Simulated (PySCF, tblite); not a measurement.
**C₅H₅Cl₂FGe: geometry, infrared bands and NMR shifts**

Wanted: the infrared bands and NMR shifts of C₅H₅Cl₂FGe (`FC(Cl)(Cl)[C]1=CC=[CH][GeH2]1`), by calculation.

Computed with tblite 0.8.0 and PySCF 2.14.0, with density-fitted response routines of our own, on a single molecule in the gas phase. Atoms count from 0, in the outputs and in this text.

**1. Starting geometry**

14 atoms, charge 0, multiplicity 1; geometry from: force field or distance geometry start.

Bonds of the start (Å): F0–C1 1.39, C1–Cl2 1.75, C1–Cl3 1.78, C1–C4 1.48, C4–C5 1.31, C5–C6 1.40, C6–C7 1.31, C7–Ge8 1.93, Ge8–C4 1.93, C5–H9 1.13, C6–H10 1.13, C7–H11 1.09, Ge8–H12 1.52, Ge8–H13 1.53.

**2. Relaxing the molecule with GFN2-xTB**

The job: settings as JSON, then the geometry in Å.

```
{"job": {"kind": "relax", "xc": "GFN2-xTB", "basis": "xTB"}, "charge": 0, "multiplicity": 1}
F      2.450000     0.476500     1.204200
C      2.055700    -0.044200    -0.024600
Cl     2.769700     0.933900    -1.291000
Cl     2.800300    -1.655000    -0.132800
C      0.580100    -0.100300    -0.002700
C     -0.197100    -1.151800    -0.138400
C     -1.585500    -0.993400    -0.109900
C     -2.095100     0.206300     0.051500
Ge    -0.597500     1.421800     0.190000
H      0.294800    -2.157600    -0.260500
H     -2.294300    -1.869300    -0.211300
H     -3.150000     0.467000     0.090300
H     -0.523900     2.405900    -0.967400
H     -0.507700     2.059700     1.580400
```

On the command line:

```
$ OMP_NUM_THREADS=1 python probes_run.py task.json out
```

This one command runs all jobs of the session in turn.

**Question.** This job is followed by: GFN2-xTB harmonic vibrations, gas phase; GIAO PBE0/pcSseg-1 NMR shielding, non-relativistic, gas phase. What will the session give for the following? strongest single infrared mode (GFN2-xTB); zero-point energy (GFN2-xTB); ¹³C shifts against TMS (PBE0/pcSseg-1); ¹H shifts against TMS (PBE0/pcSseg-1, means over atoms taken as alike); ¹⁹F shifts against CFCl3 (PBE0/pcSseg-1); ³⁵Cl shifts against HCl (PBE0/pcSseg-1, means over atoms taken as alike); ⁷³Ge shifts against GeMe4 (PBE0/pcSseg-1).

The runs gave:

```
                                                                quantity                                  value
                               strongest single infrared mode (GFN2-xTB)                  2065 cm⁻¹, 330 km/mol
                                            zero-point energy (GFN2-xTB)                          48.7 kcal/mol
                                  ¹³C shifts against TMS (PBE0/pcSseg-1)  155.8, 153.5, 149.5, 142.5, 134.5 ppm
  ¹H shifts against TMS (PBE0/pcSseg-1, means over atoms taken as alike)             7.23, 7.23, 6.77, 4.81 ppm
                                ¹⁹F shifts against CFCl3 (PBE0/pcSseg-1)                              -37.9 ppm
³⁵Cl shifts against HCl (PBE0/pcSseg-1, means over atoms taken as alike)                                460 ppm
                               ⁷³Ge shifts against GeMe4 (PBE0/pcSseg-1)                               -151 ppm
```

Relaxing lowered the energy by 0.378 eV in 91 steps; the close pair that moved most is C5–C6, from 1.398 to 1.457 Å. All 36 modes are real, so the xTB geometry is a minimum. The strongest single mode, at 2065 cm⁻¹, moves mainly H13 and H12. Unscaled tight-binding wavenumbers are off by several per cent, some by more. Its intensities can rank the bands wrongly. C1 stands next to heavy halogen, whose spin-orbit shielding this run leaves out, so the computed shift lies too far downfield, most of all for carbon beside Br or I. At PBE0/pcSseg-1: The widest tensor belongs to Cl2, Cl3: span 768 ppm, with a paramagnetic part of -655 ppm. Spin-orbit coupling is left out, which matters for shieldings and couplings at and beside the heavy atoms.

Wall time with 14 atoms in the input: PBE0/pcSseg-1 NMR shielding in PySCF, 44 s, on one thread of Intel Xeon at 2.6 GHz. The hosts were shared, so the times are rough.
